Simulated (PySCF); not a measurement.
# C₆H₅O₂S+: a tour of settings, part 2 of 2

PySCF 2.14.0. Atoms count from 0. Earlier steps stand in the parts before.

## (4) Excited states and response: PBE0/IGLO-II

What the job is given:

```
{"job": {"kind": "uv", "xc": "PBE0", "basis": "IGLO-II", "nstates": 3, "ntriplets": 5, "tda": false, "scf": {"conv": 1e-06}}, "charge": 1, "multiplicity": 1}
O      2.623370     1.133727     0.561706
C      1.995401     0.217984     0.118040
O      2.490043    -0.885243    -0.406528
C      0.473987     0.222556     0.108623
C     -0.248264    -0.850022    -0.413321
C     -1.640555    -0.867237    -0.431513
C     -2.409180     0.160562     0.058423
S     -1.791128     1.580531     0.745868
C     -0.128122     1.342472     0.643182
H      3.463133    -0.884722    -0.399229
H      0.301315    -1.689876    -0.814557
H     -2.142813    -1.728884    -0.850001
H     -3.488569     0.110547     0.027324
H      0.500703     2.137130     1.029818
```

Level: TDDFT PBE0/IGLO-II, vertical, gas phase, core orbitals frozen in the response.

Standard output:

```text
final grid: 128272 points
cycle   1  E = -779.3547271058  dE =  2.170e+00  |g| = 9.682e-01  |ddm| = 3.548e+00
cycle   2  E = -777.1303992822  dE =  2.224e+00  |g| = 2.565e+00  |ddm| = 2.481e+00
cycle   3  E = -779.3846451381  dE = -2.254e+00  |g| = 7.868e-01  |ddm| = 2.322e+00
cycle   4  E = -779.5108711120  dE = -1.262e-01  |g| = 2.606e-01  |ddm| = 4.508e-01
cycle   5  E = -779.5220550188  dE = -1.118e-02  |g| = 1.866e-01  |ddm| = 2.790e-01
cycle   6  E = -779.5288854884  dE = -6.830e-03  |g| = 5.237e-02  |ddm| = 1.337e-01
cycle   7  E = -779.5294887830  dE = -6.033e-04  |g| = 2.042e-02  |ddm| = 4.856e-02
cycle   8  E = -779.5295911274  dE = -1.023e-04  |g| = 5.839e-03  |ddm| = 1.837e-02
cycle   9  E = -779.5295983284  dE = -7.201e-06  |g| = 2.208e-03  |ddm| = 5.253e-03
cycle  10  E = -779.5295994678  dE = -1.139e-06  |g| = 6.165e-04  |ddm| = 1.848e-03
cycle  11  E = -779.5295995391  dE = -7.133e-08  |g| = 3.238e-04  |ddm| = 6.314e-04
converged SCF energy = -779.5295995391

Static polarisability (au): isotropic 78.887, principal 38.124 91.408 107.128

Singlet excitations
state   eV       nm        f      main configurations
  1   3.5634    347.9   0.00003   H->L 0.99
  2   4.2355    292.7   0.00010   H->L+1 0.96
  3   4.5823    270.6   0.03375   H-1->L 0.94

Triplet excitations (Tamm-Dancoff, eV): 3.4972 3.5263 3.6754 3.9641 4.2806
```

It took 22 s on 1 thread of AMD EPYC 9R45, shared host; peak memory 0.91 GiB.

The orbitals next to the gap, with their largest atomic shares:

```tsv
orbital	eV	atoms
HOMO−3	-14.17	S7 37 %, C4 29 %, C5 15 %
HOMO−2	-14.00	O2 26 %, C6 18 %, C8 18 %
HOMO−1	-13.49	O0 42 %, O2 22 %, C6 9 %
HOMO	-12.66	O0 74 %, O2 10 %, C3 7 %
LUMO	-8.05	C4 29 %, S7 28 %, C6 20 %
LUMO+1	-7.00	C3 22 %, C8 22 %, C5 20 %
LUMO+2	-4.33	S7 61 %, C6 14 %, C8 12 %
```

With each of the 3 states as a Gaussian band of 0.4 eV half-width at 1/e, the curve within the window shown has maxima at 271 nm (ε 1,400) L/(mol cm). Beyond the last state computed it falls off for lack of states. The curve at chosen wavelengths:

| nm | ε (L/mol/cm) |
| --- | --- |
| 254 | 779 |
| 261 | 1144 |
| 267 | 1335 |
| 274 | 1342 |
| 280 | 1183 |
| 287 | 895 |
| 293 | 640 |
| 300 | 392 |
| 306 | 240 |
| 313 | 126 |
| 320 | 62 |
| 326 | 33 |
| 333 | 15 |
| 339 | 8 |
| 346 | 4 |
| 352 | 3 |
| 359 | 2 |
| 366 | 1 |
| 372 | 1 |
| 379 | 1 |
| 385 | 1 |
| 392 | 0 |
| 398 | 0 |
| 405 | 0 |
| 411 | 0 |
| 418 | 0 |

Leading natural transition orbitals of singlet state 3: the hole lies on O0 45 %; O2 28 %; the particle on S7 26 %; C4 24 %; C6, C8 about 17 % each.

Leading natural transition orbitals of singlet state 1: the hole lies on O0 72 %; O2 10 %; C3 7 %; the particle on C4 25 %; S7 25 %; C6, C8 about 16 % each.

Further results of this job:

```tsv
property	computed
polarisability (Å³)	11.69
HOMO–LUMO gap (eV)	4.61
−ε(HOMO) (eV)	12.66
```

Orbitals, density, ELF and potential are computed afterwards from the orbital file.

Frontier orbitals at PBE0/IGLO-II, with the share of their density that lies nearest to each atom:

```tsv
orbital	energy (eV)	lies on
HOMO	-12.66	O0 73 %; O2 10 %; C3 6 %
LUMO	-8.05	S7 26 %; C4 23 %; C6, C8 about 17 % each
```

ELF in a plane through or near 14 of the atoms.

Values, 10 rows by 14 columns:
```
0.00 0.00 0.00 0.00 0.00 0.00 0.00 0.00 0.00 0.00 0.00 0.00 0.00 0.00
0.00 0.00 0.00 0.00 0.00 0.00 0.01 0.00 0.02 0.11 0.01 0.00 0.00 0.00
0.00 0.00 0.00 0.01 0.08 0.02 0.99 0.28 0.39 0.95 0.75 0.03 0.00 0.00
0.00 0.00 0.04 0.71 0.89 0.14 0.93 0.38 0.41 0.62 0.60 0.01 0.00 0.00
0.00 0.00 0.16 0.81 0.82 0.50 0.56 0.74 0.22 0.85 0.70 0.96 0.17 0.00
0.00 0.00 0.06 0.31 0.78 0.49 0.54 0.76 0.49 0.91 0.72 0.99 0.23 0.00
0.00 0.00 0.45 0.94 0.48 0.55 0.63 0.32 0.71 0.78 0.33 0.00 0.00 0.00
0.00 0.00 0.00 0.04 0.36 0.05 0.93 0.90 0.08 1.00 0.97 0.01 0.00 0.00
0.00 0.00 0.00 0.00 0.00 0.00 0.03 0.02 0.00 0.10 0.02 0.00 0.00 0.00
0.00 0.00 0.00 0.00 0.00 0.00 0.00 0.00 0.00 0.00 0.00 0.00 0.00 0.00
```
The map spans 12.2 Å across and 9.9 Å up, centred on the molecule. Atoms in the plane (x, y in Å): O0 (-2.6, 1.2), C1 (-2.0, 0.2), O2 (-2.5, -1.0), C3 (-0.5, 0.2), C4 (0.3, -0.9), C5 (1.7, -0.9), C6 (2.4, 0.2), S7 (1.8, 1.8), C8 (0.1, 1.5), H9 (-3.4, -1.0), H10 (-0.3, -1.9), H11 (2.2, -1.9), H12 (3.5, 0.2), H13 (-0.5, 2.4).

log10 of the density (e/Å³) in the same plane.

Ten even steps from '0' (-4.0) to '9' (1.8):
```
0000000000000000000000000000
0000000000000000111100000000
0000000000012212222221000000
0000000112233433444432100000
0000012333345544555543200000
0000134555456766677654310000
0001245666556776799654310000
0001356887556787677654421000
0001356777667766567766542100
0001345679778865567977643100
0001345677666776677766542100
0002356787656787787655432000
0002356787656777777654310000
0001245565546765567653200000
0000123444445654456543200000
0000001222223333334332100000
0000000000112221122211000000
0000000000000000000000000000
0000000000000000000000000000
0000000000000000000000000000
```
The map spans 12.2 Å across and 9.9 Å up, centred on the molecule. Atoms in the plane (x, y in Å): O0 (-2.6, 1.2), C1 (-2.0, 0.2), O2 (-2.5, -1.0), C3 (-0.5, 0.2), C4 (0.3, -0.9), C5 (1.7, -0.9), C6 (2.4, 0.2), S7 (1.8, 1.8), C8 (0.1, 1.5), H9 (-3.4, -1.0), H10 (-0.3, -1.9), H11 (2.2, -1.9), H12 (3.5, 0.2), H13 (-0.5, 2.4).

On the surface of density 0.002 e/bohr³ the electrostatic potential runs from 1.71 V near O0 to 6.02 V near H9.

## (5) TDDFT and polarisability: revPBE/def2-SVPD

Same as in step 4 but for these lines:

```diff
@@ -1,2 +1,2 @@
-{"job": {"kind": "uv", "xc": "PBE0", "basis": "IGLO-II", "nstates": 3, "ntriplets": 5, "tda": false, "scf": {"conv": 1e-06}}, "charge": 1, "multiplicity": 1}
+{"job": {"kind": "uv", "xc": "revPBE", "basis": "def2-SVPD", "nstates": 12, "ntriplets": 5, "tda": false, "scf": {"aux": "cc-pvdz-ri", "max_cycle": 96}}, "charge": 1, "multiplicity": 1}
 O      2.623370     1.133727     0.561706
```

With the program's defaults for keys left out, this is: TDDFT revPBE/def2-SVPD, vertical, gas phase, core orbitals frozen in the response.

Standard output:

```text
final grid: 128272 points
cycle   1  E = -779.3501595388  dE =  1.833e+00  |g| = 9.771e-01  |ddm| = 1.031e+01
cycle   2  E = -776.2430558434  dE =  3.107e+00  |g| = 2.941e+00  |ddm| = 4.779e+00
cycle   3  E = -779.2930861979  dE = -3.050e+00  |g| = 1.008e+00  |ddm| = 4.197e+00
cycle   4  E = -779.5271607042  dE = -2.341e-01  |g| = 2.375e-01  |ddm| = 1.602e+00
cycle   5  E = -779.5222513512  dE =  4.909e-03  |g| = 3.148e-01  |ddm| = 1.039e+00
cycle   6  E = -779.5433954011  dE = -2.114e-02  |g| = 8.316e-02  |ddm| = 6.685e-01
cycle   7  E = -779.5449006370  dE = -1.505e-03  |g| = 3.782e-02  |ddm| = 2.498e-01
cycle   8  E = -779.5452683525  dE = -3.677e-04  |g| = 1.283e-02  |ddm| = 1.162e-01
cycle   9  E = -779.5452995070  dE = -3.115e-05  |g| = 6.682e-03  |ddm| = 4.249e-02
cycle  10  E = -779.5453114104  dE = -1.190e-05  |g| = 2.200e-03  |ddm| = 1.674e-02
cycle  11  E = -779.5453124193  dE = -1.009e-06  |g| = 1.091e-03  |ddm| = 7.248e-03
cycle  12  E = -779.5453128055  dE = -3.862e-07  |g| = 1.508e-04  |ddm| = 2.840e-03
cycle  13  E = -779.5453128038  dE =  1.697e-09  |g| = 1.800e-04  |ddm| = 8.818e-04
cycle  14  E = -779.5453128112  dE = -7.350e-09  |g| = 4.119e-05  |ddm| = 4.395e-04
cycle  15  E = -779.5453128115  dE = -2.890e-10  |g| = 1.502e-05  |ddm| = 8.000e-05
converged SCF energy = -779.5453128115

Static polarisability (au): isotropic 88.322, principal 49.160 97.200 118.608

Singlet excitations
state   eV       nm        f      main configurations
  1   2.1993    563.7   0.00000   H->L 1.00
  2   3.2073    386.6   0.00002   H->L+1 1.00
  3   3.4617    358.2   0.01227   H-1->L 0.95
  4   4.6250    268.1   0.00129   H-1->L+1 0.83, H-2->L 0.09
  5   4.7117    263.1   0.03642   H-2->L 0.70, H-3->L+1 0.15, H-1->L+1 0.09
  6   4.9587    250.0   0.00000   H-4->L 1.00
  7   5.2173    237.6   0.01607   H-3->L 0.68, H-2->L+1 0.28
  8   5.4578    227.2   0.00429   H-5->L 0.98
  9   5.7380    216.1   0.00146   H->L+3 0.97
 10   5.8098    213.4   0.00002   H->L+2 0.99
 11   5.9667    207.8   0.00003   H-4->L+1 0.99
 12   6.0730    204.2   0.22918   H-3->L+1 0.76, H-2->L 0.12

Triplet excitations (Tamm-Dancoff, eV): 2.1671 3.0211 3.2435 3.6621 3.6858
```

Wall time 26 s (1 thread of AMD EPYC 9R45, shared host); peak memory 0.65 GiB.

The run ended normally, but its values are not to be used for the molecule: the fitting basis cc-pvdz-ri is not made for Coulomb and exchange fitting here. Its HOMO lies at -10.98 eV, against -12.66 eV in step 4 (PBE0/IGLO-II), a different level, so the two don't compare directly.

## (6) Shielding tensors: wB97X/STO-3G

Same as in step 5 but for these lines:

```diff
@@ -1,2 +1,2 @@
-{"job": {"kind": "uv", "xc": "revPBE", "basis": "def2-SVPD", "nstates": 12, "ntriplets": 5, "tda": false, "scf": {"aux": "cc-pvdz-ri", "max_cycle": 96}}, "charge": 1, "multiplicity": 1}
+{"job": {"kind": "nmr", "xc": "wB97X", "basis": "STO-3G", "pop": true}, "charge": 1, "multiplicity": 1}
 O      2.623370     1.133727     0.561706
```

Level: GIAO wB97X/STO-3G NMR shielding, non-relativistic, gas phase.

Standard output:

```text
coarse grid: 13416 points
cycle   1  E = -770.4924022074  dE =  2.665e+00  |g| = 8.300e-01  |ddm| = 5.473e+00
cycle   2  E = -770.4980121226  dE = -5.610e-03  |g| = 9.907e-01  |ddm| = 2.135e+00
cycle   3  E = -770.7350197260  dE = -2.370e-01  |g| = 1.673e-01  |ddm| = 1.173e+00
cycle   4  E = -770.7426315210  dE = -7.612e-03  |g| = 4.656e-02  |ddm| = 2.403e-01
cycle   5  E = -770.7433626954  dE = -7.312e-04  |g| = 1.093e-02  |ddm| = 7.894e-02
cycle   6  E = -770.7434085851  dE = -4.589e-05  |g| = 3.114e-03  |ddm| = 1.956e-02
cycle   7  E = -770.7434135504  dE = -4.965e-06  |g| = 8.916e-04  |ddm| = 6.801e-03
final grid: 128272 points
cycle   8  E = -770.6908250012  dE = -6.802e-05  |g| = 5.704e-03  |ddm| = 2.478e-02
cycle   9  E = -770.6908276025  dE = -2.601e-06  |g| = 5.172e-03  |ddm| = 1.247e-02
cycle  10  E = -770.6908345807  dE = -6.978e-06  |g| = 9.705e-04  |ddm| = 6.371e-03
cycle  11  E = -770.6908348439  dE = -2.631e-07  |g| = 2.780e-04  |ddm| = 1.485e-03
cycle  12  E = -770.6908348803  dE = -3.640e-08  |g| = 5.296e-05  |ddm| = 5.882e-04
cycle  13  E = -770.6908348817  dE = -1.432e-09  |g| = 2.251e-05  |ddm| = 1.123e-04
cycle  14  E = -770.6908348821  dE = -3.795e-10  |g| = 4.395e-06  |ddm| = 7.202e-05
converged SCF energy = -770.6908348821

GIAO shielding tensors (ppm)
atom      isotropic    diamagn.    paramagn.     s11        s22        s33       span
  0 O      -60.194     383.142    -443.336   -457.852   -152.555    429.825    887.676
  1 C      127.274     257.547    -130.273     35.891    148.480    197.451    161.560
  2 O      231.288     377.690    -146.403     84.761    291.265    317.837    233.076
  3 C      122.553     254.896    -132.344     45.394     96.442    225.822    180.429
  4 C      109.598     253.443    -143.846     33.229     65.325    230.239    197.010
  5 C      121.077     251.829    -130.752     39.512     92.607    231.112    191.601
  6 C       91.619     252.021    -160.403    -20.742     72.590    223.008    243.750
  7 S      436.746    1040.981    -604.235    184.403    283.271    842.564    658.161
  8 C       91.105     256.043    -164.938    -19.206     71.586    220.936    240.141
  9 H       25.318      27.888      -2.570     20.449     22.580     32.924     12.475
 10 H       22.431      30.528      -8.097     17.053     22.758     27.484     10.431
 11 H       23.273      28.759      -5.486     18.715     24.953     26.150      7.435
 12 H       22.264      27.315      -5.052     19.443     21.140     26.208      6.764
 13 H       21.646      30.179      -8.534     17.649     20.621     26.668      9.019
```

It took 6.9 s on 1 thread of AMD EPYC 9R45, shared host; peak memory 0.42 GiB.

Key values: δ C8 147.1, C6 146.5, C4 128.6, C5 117.1, H13 11.52, H12 10.91 ppm.

## (7) Run by run: NMR shifts

Shifts (ppm) of some atoms, chosen among heavy atoms and hydrogens apart, with basis size and wall time:

```tsv
run	C1	C4	C3	H10	H12	O0	O2	functions	time
B3LYP/pcSseg-1	163.2	158.9	145.5	9.93	9.88	445.9	199.4	185	18 s
wB97X/STO-3G	110.9	128.6	115.6	10.74	10.91	403.2	111.7	54	6.9 s
```

## (8) Summary of results

The summary covers parts 1 to 2.

```
                                   quantity                                            value
largest coupling of the table (B3LYP/6-31G)                         1J(C,H) C8–H13, 202.1 Hz
    13C shifts against TMS (B3LYP/pcSseg-1)     173.6, 170.2, 163.2, 158.9, 145.6, 145.5 ppm
     1H shifts against TMS (B3LYP/pcSseg-1)                10.90, 9.93, 9.88, 9.28, 8.00 ppm
    17O shifts against H2O (B3LYP/pcSseg-1)                                 445.9, 199.4 ppm
           shieldings of S (B3LYP/pcSseg-1)                                     S7 115.7 ppm
              lowest singlet (PBE0/IGLO-II)                      3.56 eV (348 nm), f = 0.000
   brightest single state of those computed                      state 3, 4.58 eV, f = 0.034
                             lowest triplet                                          3.50 eV
                   range of the shift of O2                               111.7 to 199.4 ppm
              property runs in this session  5, of which 0 failed and 2 gave unsound results
```

What this shows: Single values in the summary come from the first sound run of each kind (B3LYP/6-31G; B3LYP/pcSseg-1; PBE0/IGLO-II), which need not be the best level. In the run at B3LYP/6-31G, the largest coupling of the table is C8–H13, 202.1 Hz, of which the Fermi-contact term gives 201.5 Hz. Couplings across rotatable bonds belong to this one conformer; where others are populated, the observed values are averages. At B3LYP/pcSseg-1: The largest span, 708 ppm, is at S7, where the paramagnetic term is -940 ppm. NICS(1)zz of -25 ppm above the planar ring from C3 marks a diatropic (aromatic) ring current. The first singlet state (HOMO→LUMO 0.99) lies at 3.56 eV and is dark; of the 3 states computed, the strongest absorption comes from state 3 at 4.58 eV (the last computed, so partners may be missing). The lowest triplet lies 0.07 eV below the lowest singlet (triplets in Tamm-Dancoff, singlets in full TDDFT). By nearest atom (PBE0/IGLO-II), the HOMO sits on O0 73 %; O2 10 % and the LUMO on S7 26 %; C4 23 %. Among the atoms with a shift in every run: Across the 2 runs the shift of O2 moves most, between 111.7 (wB97X/STO-3G) and 199.4 ppm (B3LYP/pcSseg-1). A minimal basis is unusable for shieldings, so that end is no result. Couplings from bases without tight functions are rough.
